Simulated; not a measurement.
# CH12O3Si4: the cost of one run

Computed with an electronic-structure code, Gaussian basis. Level: PBE0-D4/def2-TZVP structures, single points in def2-TZVPP, no counterpoise correction.

Levels: SPW92, PBE-D4, BLYP-D4, r2SCAN-D4, B97M-V, PBE0-D4, B3LYP-D4, r2SCAN0-D4, BHLYP-D4, CAM-B3LYP-D4, wB97X-V, wB97M-V, B2PLYP, PBE-QIDH, RPA on PBE, Hartree-Fock, MP2, CCSD, CCSD(T).

Correlated methods freeze the cores. B3LYP uses VWN-RPA correlation. B2PLYP carries no dispersion term here.

95 further runs of the same task are left out: 1 that didn't finish, 94 set aside as unsound or not needed.

**1. The starting structure**

The complex: 24 atoms, charge 0, spin multiplicity 1.

Atoms are counted from 1 here; the program's logs count them from 0.

Bond lengths: Si1–O2 1.638 Å, Si1–O4 1.621 Å, Si1–O6 1.633 Å, Si1–C8 1.841 Å, O2–Si3 1.641 Å, Si3–H11 1.485 Å, Si3–H12 1.486 Å, Si3–H13 1.485 Å, O4–Si5 1.638 Å, Si5–H14 1.484 Å, Si5–H15 1.488 Å, Si5–H16 1.483 Å, O6–Si7 1.639 Å, Si7–H17 1.486 Å, Si7–H18 1.484 Å, Si7–H19 1.486 Å, C8–H20 1.091 Å, C8–H21 1.092 Å and more. Angles: O2–Si1–O4 109.9°, O2–Si1–O6 106.5°, O2–Si1–C8 110.2°, O4–Si1–O6 107.0°, O4–Si1–C8 112.4°, O6–Si1–C8 110.6°, Si1–O2–Si3 135.9°, O2–Si3–H11 110.6°, O2–Si3–H12 111.0°, O2–Si3–H13 107.3°, H11–Si3–H12 109.2°, H11–Si3–H13 109.3°, H12–Si3–H13 109.4°, Si1–O4–Si5 147.1°, O4–Si5–H14 111.2°, O4–Si5–H15 106.1°, O4–Si5–H16 112.0°, H14–Si5–H15 107.8° and more.

As a file:

```xyz
24

Si   -0.1897   -0.2906    0.5195
O     1.3651   -0.5750    0.0892
Si    2.2381   -1.8829   -0.3810
O    -0.9666    0.4674   -0.6841
Si   -1.3448    1.8949   -1.3920
O    -0.8975   -1.7517    0.6979
Si   -2.1390   -2.6120    0.0618
C    -0.2494    0.6544    2.0981
H     2.0638    1.5904   -0.2936
N     1.5935    2.4875   -0.3346
H     2.5143   -2.7699    0.7779
H     1.5194   -2.6550   -1.4271
H     3.5221   -1.3816   -0.9323
H    -0.3814    2.2327   -2.4685
H    -2.6800    1.7031   -2.0198
H    -1.4439    2.9964   -0.4044
H    -3.4154   -1.8623    0.1929
H    -2.2363   -3.8861    0.8155
H    -1.8928   -2.9062   -1.3734
H     0.1959    1.6417    1.9629
H    -1.2835    0.7878    2.4242
H     0.2913    0.1287    2.8880
H     1.8382    2.9198   -1.2166
H     1.9786    3.0689    0.3995
```

Its parts: CH₁₂O₃Si₄ holds atoms 1, 2, 3, 4, 5, 6, 7, 8, 11, 12, 13, 14, 15, 16, 17, 18, 19, 20, 21, 22; NH₃ holds atoms 9, 10, 23, 24. Each part counts its atoms afresh in its own runs.

**2. Relaxing CH₁₂O₃Si₄ alone**

The input, relax-a/in.yaml:

```yaml
crystal:
  periodic: [false, false, false]
  atoms:
    - {symbol: Si, position_ang: [-0.189696, -0.290635, 0.519513]}
    - {symbol: O, position_ang: [1.365140, -0.575046, 0.089180]}
    - {symbol: Si, position_ang: [2.238081, -1.882895, -0.381020]}
    - {symbol: O, position_ang: [-0.966639, 0.467380, -0.684106]}
    - {symbol: Si, position_ang: [-1.344791, 1.894865, -1.392044]}
    - {symbol: O, position_ang: [-0.897506, -1.751697, 0.697857]}
    - {symbol: Si, position_ang: [-2.139014, -2.612009, 0.061798]}
    - {symbol: C, position_ang: [-0.249392, 0.654431, 2.098137]}
    - {symbol: H, position_ang: [2.514332, -2.769859, 0.777863]}
    - {symbol: H, position_ang: [1.519414, -2.654983, -1.427082]}
    - {symbol: H, position_ang: [3.522061, -1.381555, -0.932293]}
    - {symbol: H, position_ang: [-0.381402, 2.232667, -2.468453]}
    - {symbol: H, position_ang: [-2.680038, 1.703060, -2.019760]}
    - {symbol: H, position_ang: [-1.443883, 2.996382, -0.404435]}
    - {symbol: H, position_ang: [-3.415378, -1.862334, 0.192947]}
    - {symbol: H, position_ang: [-2.236311, -3.886103, 0.815459]}
    - {symbol: H, position_ang: [-1.892758, -2.906230, -1.373361]}
    - {symbol: H, position_ang: [0.195851, 1.641730, 1.962913]}
    - {symbol: H, position_ang: [-1.283494, 0.787830, 2.424191]}
    - {symbol: H, position_ang: [0.291345, 0.128655, 2.887953]}
basis:
  gaussian: {orbitals: def2-TZVP}
hamiltonian: {xc: pbe0, dispersion: d4}
relax: {f_tol: 0.005, max_steps: 200}
```

Started as:

```console
dft run in.yaml --threads 4 --pin off --events-out ev --progress --plain --max-ram 66560MiB --backend cuda --devices 0, --max-vram 37GiB
```

**Question.** How long does this run take on 1 × a share of an NVIDIA H100 with 4 threads of AMD EPYC 7R13, shared host?

About 2.2 min.
